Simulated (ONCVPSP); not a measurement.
# An ONCV potential for thorium, from input to tests

Task: generate the file, and judge it by its errors in other configurations, its logarithmic derivatives, its ghosts and its cutoff.

Method: ONCVPSP 4.0.1.1 (patched build), PBE, scalar-relativistic.

## 1. Settings

Typed settings, in words:

```
element                 : thorium (Th, Z = 90)
type                    : optimised norm-conserving Vanderbilt (ONCV)
frozen core             : [Xe] 4f14 5d10 6s2
valence charge          : 10
reference configuration : 6p6 6d2 7s2
partial waves           : 7s: rc 3.75 bohr, ncon 3, nbas 7, qcut 1.8 1/bohr, 2 projectors, debl 1.1 Ha; 6p: rc 3.20 bohr, ncon 4, nbas 7, qcut 4.9 1/bohr, 3 projectors, debl 1.2 Ha; 6d: rc 4.00 bohr, ncon 4, nbas 8, qcut 3.2 1/bohr, 2 projectors, debl 1.2 Ha; f scattering state at 0.24 Ha: rc 3.35 bohr, ncon 4, nbas 7, qcut 2.9 1/bohr, 2 projectors, debl 3.1 Ha
local potential         : polynomial inside 3.15 bohr (lpopt 5, dvloc0 4 Ha)
core correction         : Teter function, fcfact 2.5, rcfact 1.5
```

The outer shells as boxes (Hund's rule for the drawing; the calculation is spin-unpolarised):

```
[Xe] core
4f [↑↓][↑↓][↑↓][↑↓][↑↓][↑↓][↑↓]
5d [↑↓][↑↓][↑↓][↑↓][↑↓]
6s [↑↓]
6p [↑↓][↑↓][↑↓]
6d [↑ ][↑ ][  ][  ][  ]
7s [↑↓]
```

The nodes and maxima of the atom's own shells, from an earlier all-electron run, set the scale for the radii.

All-electron outer shells of the reference configuration (PBE, scalar-relativistic, ld1.x):

| shell | level (eV) | outermost node (bohr) | outermost maximum (bohr) |
| --- | --- | --- | --- |
| 6p | -23.33 | 0.93 | 1.67 |
| 7s | -4.41 | 1.82 | 3.53 |
| 5f | -3.80 | 0.46 | 1.15 |
| 6d | -3.08 | 1.13 | 2.43 |
| 7p | -1.25 | 2.27 | 4.89 |

## 2. Generation

Contents of Th.dat:

```
# ATOM AND REFERENCE CONFIGURATION
# atsym  z   nc   nv     iexc    psfile
  Th 90.00   14    3        4      upf
#
#   n    l    f
    1    0    2.00
    2    0    2.00
    2    1    6.00
    3    0    2.00
    3    1    6.00
    3    2   10.00
    4    0    2.00
    4    1    6.00
    4    2   10.00
    4    3   14.00
    5    0    2.00
    5    1    6.00
    5    2   10.00
    6    0    2.00
    6    1    6.00
    6    2    2.00
    7    0    2.00
#
# PSEUDOPOTENTIAL AND OPTIMIZATION
# lmax
    3
#
#   l,   rc,      ep,       ncon, nbas, qcut
    0    3.75    0.00    3    7    1.80
    1    3.20    0.00    4    7    4.90
    2    4.00    0.00    4    8    3.20
    3    3.35    0.24    4    7    2.90
#
# LOCAL POTENTIAL
# lloc, lpopt,  rc(5),   dvloc0
    4    5    3.15    4.00
#
# VANDERBILT-KLEINMAN-BYLANDER PROJECTORs
# l, nproj, debl
    0    2    1.10
    1    3    1.20
    2    2    1.20
    3    2    3.10
#
# MODEL CORE CHARGE
# icmod, fcfact, rcfact
    3    2.50    1.50
#
# LOG DERIVATIVE ANALYSIS
# epsh1, epsh2, depsh
   -2.00    5.00    0.02
#
# OUTPUT GRID
# rlmax, drl
    6.00    0.01
#
# TEST CONFIGURATIONS
# ncnf
    4
# nvcnf
#   n    l    f
    3
    6    1    6.00
    6    2    2.00
    7    0    1.00
#
    3
    6    1    6.00
    6    2    2.00
    7    0    0.00
#
    3
    6    1    6.00
    6    2    1.00
    7    0    0.00
#
    4
    6    1    6.00
    6    2    2.00
    7    0    0.00
    5    3    1.00
#
```

The run is started by

```bash
$ oncvpsp.x < Th.dat > Th.out
```

Output in Th.out (without the consistency checks and plot data):

```text
ONCVPSP  (Optimized Norm-Conservinng Vanderbilt PSeudopotential)
scalar-relativistic version 4.0.1.1, modified

#   n    l    f        energy (Ha)
    1    0    2.00    -4.0447726E+03
    2    0    2.00    -7.5002768E+02
    2    1    6.00    -6.2731186E+02
    3    0    2.00    -1.8798096E+02
    3    1    6.00    -1.5373640E+02
    3    2   10.00    -1.2311314E+02
    4    0    2.00    -4.7265239E+01
    4    1    6.00    -3.6074796E+01
    4    2   10.00    -2.4498755E+01
    4    3   14.00    -1.2105413E+01
    5    0    2.00    -1.0409848E+01
    5    1    6.00    -7.0031637E+00
    5    2   10.00    -3.3403573E+00
    6    0    2.00    -1.6863240E+00
    6    1    6.00    -8.5732192E-01
    6    2    2.00    -1.1335384E-01
    7    0    2.00    -1.6218863E-01

Reference configufation results
  iterations    23
  all-electron total energy (Ha)   -2.64476124D+04

Begin loop to  construct optimized pseudo wave functions
and semi-local pseudopoentials for all angular momenta

   Wellstate for l =  0  n =  9
     eigenvalue =   0.9378
     asymptotic potential =   1.4378
     half-point radius =  6.8729

Calculating optimized projector #   1

 for l=   0

    Fraction of norm inside rc  0.451242
    Optimizing pswf for qcut=   1.80 a_B^-1,  ecut=   1.61 Ha
    Residual kinetic energy error=  6.03D-04 Ha

    Energy error per electron        Cutoff
         Ha          eV             Ha
         0.01000     0.27211        0.83
         0.00100     0.02721        1.61
         0.00010     0.00272        5.95
         0.00001     0.00027       12.80

Calculating optimized projector #   2

 for l=   0

    Fraction of norm inside rc  0.188466
    Optimizing pswf for qcut=   1.80 a_B^-1,  ecut=   1.61 Ha
    Residual kinetic energy error=  7.64D-02 Ha

    Energy error per electron        Cutoff
         Ha          eV             Ha
         0.01000     0.27211        3.19
         0.00100     0.02721       10.52
         0.00010     0.00272       14.35
         0.00001     0.00027       23.40

   Wellstate for l =  1  n =  8
     eigenvalue =   0.3427
     asymptotic potential =   0.8427
     half-point radius =  8.6433

   Wellstate for l =  1  n =  9
     eigenvalue =   1.5427
     asymptotic potential =   2.0427
     half-point radius =  5.9965

Calculating optimized projector #   1

 for l=   1

    Fraction of norm inside rc  0.967353
    Optimizing pswf for qcut=   4.90 a_B^-1,  ecut=  12.01 Ha
    Residual kinetic energy error=  2.31D-08 Ha

    Energy error per electron        Cutoff
         Ha          eV             Ha
         0.01000     0.27211        3.40
         0.00100     0.02721        4.56
         0.00010     0.00272        5.34
         0.00001     0.00027        6.33

Calculating optimized projector #   2

 for l=   1

    Fraction of norm inside rc  0.139577
    Optimizing pswf for qcut=   4.90 a_B^-1,  ecut=  12.01 Ha
    Residual kinetic energy error=  1.71D-07 Ha

    Energy error per electron        Cutoff
         Ha          eV             Ha
         0.01000     0.27211        2.90
         0.00100     0.02721        3.99
         0.00010     0.00272        7.13
         0.00001     0.00027        9.48

Calculating optimized projector #   3

 for l=   1

    Fraction of norm inside rc  0.189593
    Optimizing pswf for qcut=   4.90 a_B^-1,  ecut=  12.01 Ha
    Residual kinetic energy error=  4.92D-06 Ha

    Energy error per electron        Cutoff
         Ha          eV             Ha
         0.01000     0.27211        3.83
         0.00100     0.02721        7.68
         0.00010     0.00272       10.21
         0.00001     0.00027       11.66

   Wellstate for l =  2  n =  9
     eigenvalue =   1.0866
     asymptotic potential =   1.5866
     half-point radius =  8.2436

Calculating optimized projector #   1

 for l=   2

    Fraction of norm inside rc  0.784575
    Optimizing pswf for qcut=   3.20 a_B^-1,  ecut=   5.11 Ha
    Residual kinetic energy error=  1.65D-05 Ha

    Energy error per electron        Cutoff
         Ha          eV             Ha
         0.01000     0.27211        2.85
         0.00100     0.02721        3.74
         0.00010     0.00272        4.66
         0.00001     0.00027        6.18

Calculating optimized projector #   2

 for l=   2

    Fraction of norm inside rc  0.230768
    Optimizing pswf for qcut=   3.20 a_B^-1,  ecut=   5.11 Ha
    Residual kinetic energy error=  2.57D-04 Ha

    Energy error per electron        Cutoff
         Ha          eV             Ha
         0.01000     0.27211        3.52
         0.00100     0.02721        4.69
         0.00010     0.00272        6.08
         0.00001     0.00027       16.11

WARNING wellstate: localized bound state found for n= 5 l= 3
WARNING this state with energy -0.13981860
WARNING will be used for the first projector

   Wellstate for l =  3  n =  9
     eigenvalue =   2.9602
     asymptotic potential =   3.4602
     half-point radius =  5.6854

Calculating optimized projector #   1

 for l=   3

    Fraction of norm inside rc  0.962951
    Optimizing pswf for qcut=   2.90 a_B^-1,  ecut=   4.20 Ha
    Residual kinetic energy error=  3.10D-01 Ha

    Energy error per electron        Cutoff
         Ha          eV             Ha
         0.01000     0.27211       16.41
         0.00100     0.02721       19.94
         0.00010     0.00272       27.78
         0.00001     0.00027       44.91

Calculating optimized projector #   2

 for l=   3

    Fraction of norm inside rc  0.228529
    Optimizing pswf for qcut=   2.90 a_B^-1,  ecut=   4.20 Ha
    Residual kinetic energy error=  3.89D-01 Ha

    Energy error per electron        Cutoff
         Ha          eV             Ha
         0.01000     0.27211       22.46
         0.00100     0.02721       27.03
         0.00010     0.00272       37.63
         0.00001     0.00027       58.85

Construct Vanderbilt / Kleinmman-Bylander projectors

B matrix Hermiticity error, ll=   0
   1   2   -4.6227E-05

  Orthonormal projector coefficients  2.0254E+00 -8.4453E-01

B matrix Hermiticity error, ll=   1
   1   2   -8.0494E-05
   1   3    1.9674E-04
   2   3    5.1132E-05

  Orthonormal projector coefficients -3.5447E+00 -1.5594E+00 -4.0317E-01

B matrix Hermiticity error, ll=   2
   1   2    4.6711E-05

  Orthonormal projector coefficients -2.7371E+00 -8.2202E-01

B matrix Hermiticity error, ll=   3
   1   2   -2.8682E-04

  Orthonormal projector coefficients -3.4959E+01 -3.9602E+00

Model core correction analysis
  based on d2Exc/dn_idn_j

d2excae - all-electron derivatives

   -2.108833D-02   -1.048571D-02   -3.033175D-03
   -1.048564D-02   -1.595622D-02   -1.420361D-02
   -3.032568D-03   -1.420137D-02   -2.079704D-02

d2excps - pseudofunction derivatives with no core correction

   -2.851301D-02   -1.161743D-02   -4.028963D-03
   -1.161738D-02   -1.688587D-02   -1.499576D-02
   -4.028461D-03   -1.499346D-02   -2.062705D-02

rms 2nd derivative error    2.620834E-03

rmatch, rhocmatch    1.5307    1.8087

Teter function model core charge with specified parameters

d2excps - pseudofunction derivatives with core correction

   -2.093845D-02   -1.012146D-02   -3.786259D-03
   -1.012124D-02   -1.624854D-02   -1.483767D-02
   -3.785765D-03   -1.483539D-02   -2.054911D-02

rms 2nd derivative error    5.135186E-04

Pseudoatom total energy  -23.206005

Diagnostic tests using Vanderbilt-Kleinman-Bylander pseudopotentials
  1 or more projectors used as specified by nproj input data

   l    rcore       rmatch      e in        delta e   norm test  slope test

   0   3.7548815   3.8688878  -0.1621886   0.0000162   1.0000521   1.0004920
   0   3.7548815   3.8688878   0.9378114   0.0000903   0.9999951   0.9999951

   1   3.2140212   3.3116058  -0.8573219  -0.0000001   1.0000895   1.0000867
   1   3.2140212   3.3116058   0.3426781   0.0000030   1.0001008   1.0001008
   1   3.2140212   3.3116058   1.5426781   0.0000004   1.0001640   1.0001640

   2   4.0102737   4.1320343  -0.1133538  -0.0000002   1.0000308   1.0000328
   2   4.0102737   4.1320343   1.0866462   0.0000032   1.0000563   1.0000563

   3   3.3514643   3.4532220  -0.1398186  -0.0000001   0.9992022   0.9992048
run_diag: lschvkbbe ERROR   2   6   3  60  2.96018139E+00  3.30619953E+00
   3   3.3514643   3.4532220   2.9601814   0.3460181  18.1848417   6.8694117

 Testing for bound ghosts
   n   l    E NL Schr. Eq   E Basis Diag.   E Cutoff

   1   0       -0.162172       -0.161919     13.26

   2   1       -0.857322       -0.857309     29.55

   3   2       -0.113354       -0.113289     21.45

       3                      -22.363075     26.50  WARNING - GHOST(-)
   4   3       -0.139819       -0.139695     26.50

 Testing for highly-localized positive-energy ghosts
       l    <radius>/rc     E Basis Diag.   E Cutoff

       0        0.879000        5.121338     13.26  WARNING - GHOST(+)

       3        0.907123       12.699462     26.50  WARNING - GHOST(+)

Test configuration 0

   n   l     f        eae           eps        diff
   1   0  2.0000-4044.77262417
   2   0  2.0000 -750.02767803
   2   1  6.0000 -627.31186251
   3   0  2.0000 -187.98095649
   3   1  6.0000 -153.73640366
   3   2 10.0000 -123.11313546
   4   0  2.0000  -47.26523905
   4   1  6.0000  -36.07479556
   4   2 10.0000  -24.49875477
   4   3 14.0000  -12.10541337
   5   0  2.0000  -10.40984848
   5   1  6.0000   -7.00316370
   5   2 10.0000   -3.34035729
   6   0  2.0000   -1.68632397
   6   1  6.0000   -0.85732192   -0.85732202   -9.22D-08
   6   2  2.0000   -0.11335384   -0.11335404   -1.98D-07
   7   0  2.0000   -0.16218863   -0.16217247    1.62D-05

    Total energies and differences
      AE_ref= -2.64476124D+04  AE_tst= -2.64476124D+04  dif=  0.00D+00
      PS_ref= -2.32060051D+01  PS_tst= -2.32060051D+01  dif= -2.55D-11
      PSP excitation error=  2.55D-11

Test configuration 1

   n   l     f        eae           eps        diff
   1   0  2.0000-4044.99569928
   2   0  2.0000 -750.24990932
   2   1  6.0000 -627.53409367
   3   0  2.0000 -188.20326406
   3   1  6.0000 -153.95871245
   3   2 10.0000 -123.33538833
   4   0  2.0000  -47.48758029
   4   1  6.0000  -36.29712088
   4   2 10.0000  -24.72105351
   4   3 14.0000  -12.32771647
   5   0  2.0000  -10.63197385
   5   1  6.0000   -7.22516764
   5   2 10.0000   -3.56201572
   6   0  2.0000   -1.90733958
   6   1  6.0000   -1.07788458   -1.07623534    1.65D-03
   6   2  2.0000   -0.31794368   -0.31778945    1.54D-04
   7   0  1.0000   -0.34753966   -0.34798884   -4.49D-04

    Total energies and differences
      AE_ref= -2.64476124D+04  AE_tst= -2.64473593D+04  dif=  2.53D-01
      PS_ref= -2.32060051D+01  PS_tst= -2.29526777D+01  dif=  2.53D-01
      PSP excitation error= -2.56D-04

Test configuration 2

   n   l     f        eae           eps        diff
   1   0  2.0000-4045.25366656
   2   0  2.0000 -750.50681002
   2   1  6.0000 -627.79098846
   3   0  2.0000 -188.46018540
   3   1  6.0000 -154.21563114
   3   2 10.0000 -123.59225169
   4   0  2.0000  -47.74443584
   4   1  6.0000  -36.55393882
   4   2 10.0000  -24.97782733
   4   3 14.0000  -12.58449055
   5   0  2.0000  -10.88823896
   5   1  6.0000   -7.48116931
   5   2 10.0000   -3.81739621
   6   0  2.0000   -2.16075220
   6   1  6.0000   -1.32890912   -1.32546269    3.45D-03
   6   2  2.0000   -0.54738797   -0.54730958    7.84D-05

    Total energies and differences
      AE_ref= -2.64476124D+04  AE_tst= -2.64469116D+04  dif=  7.01D-01
      PS_ref= -2.32060051D+01  PS_tst= -2.25037954D+01  dif=  7.02D-01
      PSP excitation error= -1.42D-03

Test configuration 3

   n   l     f        eae           eps        diff
   1   0  2.0000-4045.61028006
   2   0  2.0000 -750.86517096
   2   1  6.0000 -628.14930895
   3   0  2.0000 -188.81771524
   3   1  6.0000 -154.57312420
   3   2 10.0000 -123.94999078
   4   0  2.0000  -48.10096876
   4   1  6.0000  -36.91035753
   4   2 10.0000  -25.33421126
   4   3 14.0000  -12.94081823
   5   0  2.0000  -11.24251011
   5   1  6.0000   -7.83476272
   5   2 10.0000   -4.17006466
   6   0  2.0000   -2.50558719
   6   1  6.0000   -1.66203459   -1.65739890    4.64D-03
   6   2  1.0000   -0.84059150   -0.83903710    1.55D-03

    Total energies and differences
      AE_ref= -2.64476124D+04  AE_tst= -2.64462200D+04  dif=  1.39D+00
      PS_ref= -2.32060051D+01  PS_tst= -2.18129238D+01  dif=  1.39D+00
      PSP excitation error= -7.26D-04

Test configuration 4

   n   l     f        eae           eps        diff
   1   0  2.0000-4044.80223099
   2   0  2.0000 -750.04630245
   2   1  6.0000 -627.33127469
   3   0  2.0000 -187.98804260
   3   1  6.0000 -153.74356224
   3   2 10.0000 -123.12080195
   4   0  2.0000  -47.27455692
   4   1  6.0000  -36.08451562
   4   2 10.0000  -24.50845834
   4   3 14.0000  -12.11390306
   5   0  2.0000  -10.42166066
   5   1  6.0000   -7.01865007
   5   2 10.0000   -3.36480455
   6   0  2.0000   -1.76259055
   6   1  6.0000   -0.96139345   -0.97799348   -1.66D-02
   6   2  2.0000   -0.25535721   -0.25647965   -1.12D-03
   5   3  1.0000   -0.21759867   -0.27581732   -5.82D-02

    Total energies and differences
      AE_ref= -2.64476124D+04  AE_tst= -2.64473200D+04  dif=  2.92D-01
      PS_ref= -2.32060051D+01  PS_tst= -2.29436599D+01  dif=  2.62D-01
      PSP excitation error=  3.01D-02
```

It took 7.2 s on 1 thread of Intel Xeon Platinum 8488C, shared host.

The projector energies used in the f channel were -0.140, 2.960 Ha; the program set a typed value aside.

Partial waves on a coarse radial grid (AE all-electron, PS pseudo):

| r (bohr) | 6p AE | 6p PS | 7s AE | 7s PS |
| --- | --- | --- | --- | --- |
| 0.200 | 0.1273 | 0.0315 | -0.0713 | 0.0077 |
| 0.400 | 0.0130 | 0.1207 | 0.0513 | 0.0169 |
| 0.600 | -0.4576 | 0.2525 | 0.1755 | 0.0293 |
| 0.800 | -0.2718 | 0.4053 | -0.0107 | 0.0468 |
| 1.000 | 0.1688 | 0.5552 | -0.2072 | 0.0710 |
| 1.200 | 0.5473 | 0.6806 | -0.2854 | 0.1028 |
| 1.400 | 0.7745 | 0.7660 | -0.2513 | 0.1422 |
| 1.600 | 0.8641 | 0.8041 | -0.1472 | 0.1878 |
| 1.800 | 0.8572 | 0.7961 | -0.0128 | 0.2378 |
| 2.000 | 0.7929 | 0.7498 | 0.1245 | 0.2899 |
| 2.200 | 0.7010 | 0.6770 | 0.2489 | 0.3423 |
| 2.400 | 0.6011 | 0.5904 | 0.3531 | 0.3936 |
| 2.600 | 0.5043 | 0.5007 | 0.4352 | 0.4425 |
| 2.800 | 0.4166 | 0.4158 | 0.4961 | 0.4875 |
| 3.000 | 0.3402 | 0.3401 | 0.5380 | 0.5261 |
| 3.200 | 0.2754 | 0.2754 | 0.5637 | 0.5554 |
| 3.400 | 0.2215 | 0.2215 | 0.5759 | 0.5727 |
| 3.600 | 0.1771 | 0.1771 | 0.5770 | 0.5767 |
| 3.800 | 0.1410 | 0.1410 | 0.5694 | 0.5693 |
| 4.000 | 0.1119 | 0.1119 | 0.5548 | 0.5548 |
| 4.200 | 0.0884 | 0.0884 | 0.5350 | 0.5350 |
| 4.400 | 0.0697 | 0.0697 | 0.5114 | 0.5114 |
| 4.600 | 0.0548 | 0.0548 | 0.4851 | 0.4851 |
| 4.800 | 0.0430 | 0.0430 | 0.4573 | 0.4572 |
| 5.000 | 0.0337 | 0.0337 | 0.4286 | 0.4286 |
| 5.200 | 0.0263 | 0.0263 | 0.3998 | 0.3998 |

Densities times 4π (e/bohr³); a dash where the program caps the true core:

```
r (bohr)  pseudo valence  true core  model core
   0.200          0.1522          –       4.414
   0.600           1.076          –       3.639
   1.000           1.908          –       2.454
   1.400           1.928      3.156       1.331
   1.800           1.363      0.613      0.5635
   2.200          0.7674     0.1307      0.1758
   2.600           0.396    0.02797     0.03594
   3.000          0.2145   0.005923    0.003478
   3.400           0.129   0.001246   9.416e-06
   3.800          0.0819  0.0002611    9.54e-05
   4.200         0.05276   5.47e-05   3.136e-05
   4.600         0.03386  1.139e-05           0
   5.000         0.02151  2.425e-06   4.287e-06
```

## 3. Transferability, from the output's test configurations

Energies count from the reference configuration 6p6 6d2 7s2; the error is all-electron less pseudo.

```csv
valence configuration,charge,ΔE all-electron (eV),error AE − PS (meV)
6p6 6d2 7s1,+1,6.886,-7.0
6p6 6d2 7s0,+2,19.069,-39
6p6 6d1 7s0,+3,37.888,-20
5f1 6p6 6d2 7s0,+1,7.958,+819
```

## 4. Scattering by logarithmic derivatives

Taken from the files of the generation run. The phase is arctan(r·R′/R) of the radial function R, unwrapped, with energies in Ha. A pole is an energy at which the radial function vanishes at the test radius. The pseudo phase is shifted by a multiple of π to meet the all-electron one at the reference energy. Levels narrower than the energy grid can be missing from the poles. The last column is the largest difference on the grid between −0.5 and +0.5 Ha.

| channel | radius (bohr) | reference (Ha) | poles AE | poles PS | window around the reference with phases within 0.05 rad (Ha) | largest difference near zero (rad) |
| --- | --- | --- | --- | --- | --- | --- |
| s | 3.80 | -0.16 | -1.68, 0.39, 2.72 | 0.38, 2.06, 4.58 | -1.7 to 1.2 | 0.005 |
| p | 3.25 | -0.86 | -0.78, 1.69 | -0.78, 1.69 | the whole range | 0.000 |
| d | 4.06 | -0.11 | 0.03, 1.49, 3.82 | 0.03, 1.50, 4.12 | below 2.2 | 0.003 |
| f | 3.39 | -0.14 | -0.10, 1.50, 4.08 | -0.07, 3.97 | -0.1 to -0.1 | 0.825 |

Phases (rad) along the scan:

```
E (Ha)    f AE    f PS    p AE    p PS
 -1.98   1.404   1.453   1.357   1.357
 -1.62   1.385   1.446   1.312   1.312
 -1.26   1.358   1.436   1.196   1.196
 -0.90   1.314   1.422  -1.080  -1.080
 -0.54   1.222   1.393  -1.779  -1.779
 -0.18  -0.428   0.276  -2.018  -2.018
  0.18  -2.082  -1.686  -2.821  -2.821
  0.54  -3.525  -1.726  -4.195  -4.195
  0.90  -4.442  -1.758  -4.515  -4.515
  1.26  -4.640  -1.799  -4.633  -4.633
  1.62  -4.747  -1.869  -4.702  -4.702
  1.98  -4.863  -2.031  -4.759  -4.759
  2.34  -5.208  -2.721  -4.824  -4.824
  2.70  -7.271  -4.197  -4.939  -4.939
  3.06  -7.670  -4.529  -5.366  -5.354
  3.42  -7.769  -4.637  -7.234  -7.212
  3.78  -7.821  -4.692  -7.629  -7.622
  4.14  -7.860  -4.728  -7.733  -7.729
  4.50  -7.900  -4.755  -7.784  -7.780
  4.86  -7.952  -4.779  -7.818  -7.814
```

## 5. Plane-wave cutoff and ghosts

From the same output: the cutoffs (Ha) at which the residual kinetic energy of the hardest occupied pseudo-wave falls to 1 and 0.1 mHa per electron are 4.6 Ha and 6.0 Ha.

The program's own ghost test: GHOST(-) flagged for f at -608.5 eV; GHOST(+) flagged for s at 139.4 eV, f at 345.6 eV.

Cutoff (Ha) at which the first wave of each channel reaches a given error (Ha per electron):

```
  error     s    p    d     f
1.0e-02   0.8  3.4  2.8  16.4
3.2e-03   1.2  4.0  3.3  18.1
1.0e-03   1.6  4.6  3.7  19.9
3.2e-04   2.1  4.9  4.2  22.9
1.0e-04   5.9  5.3  4.7  27.8
3.2e-05   9.2  5.8  5.4  34.8
1.0e-05  12.8  6.3  6.2  44.9
```

## 6. What came out

| quantity | value |
| --- | --- |
| cutoffs for 1 and 0.1 mHa per electron, occupied waves | 4.6 Ha and 6.0 Ha |
| bound ghosts | f at -608.53 eV |
| GHOST(+) flags | s at 139 eV, f at 346 eV |
| largest test error (AE − PS) | +819 meV, for 5f1 6p6 6d2 7s0 |
| largest phase difference near zero energy, channels read | 0.825 rad |
| rms error of d²Exc/dn², without and with the model core | 2.62 and 0.51 mHa |
| projector energies reset by the program | f: -0.140, 2.960 Ha |

A bound ghost (f) makes it unfit for use: electrons can fall into a state that the atom doesn't have. By total energies transferability is poor: the largest error is 819 meV on 8.0 eV, for 5f1 6p6 6d2 7s0. The potential is soft on the atom: the looser tolerance needs 4.6 Ha. At the looser tolerance the 6p wave is the slowest; 6d needs 4 Ha. That counts occupied waves only; other projectors can need more. Of the channels read, f scatters worst near zero energy, by up to 0.83 rad (at the energies tabulated). The pseudo curves have a pole with no partner nearby in the atom's: s at 2.06 Ha. At positive energy that is a spurious or a displaced resonance. The program also flags highly localised states, GHOST(+) (s, f). These are tests on the free atom; a crystal test is still owed.
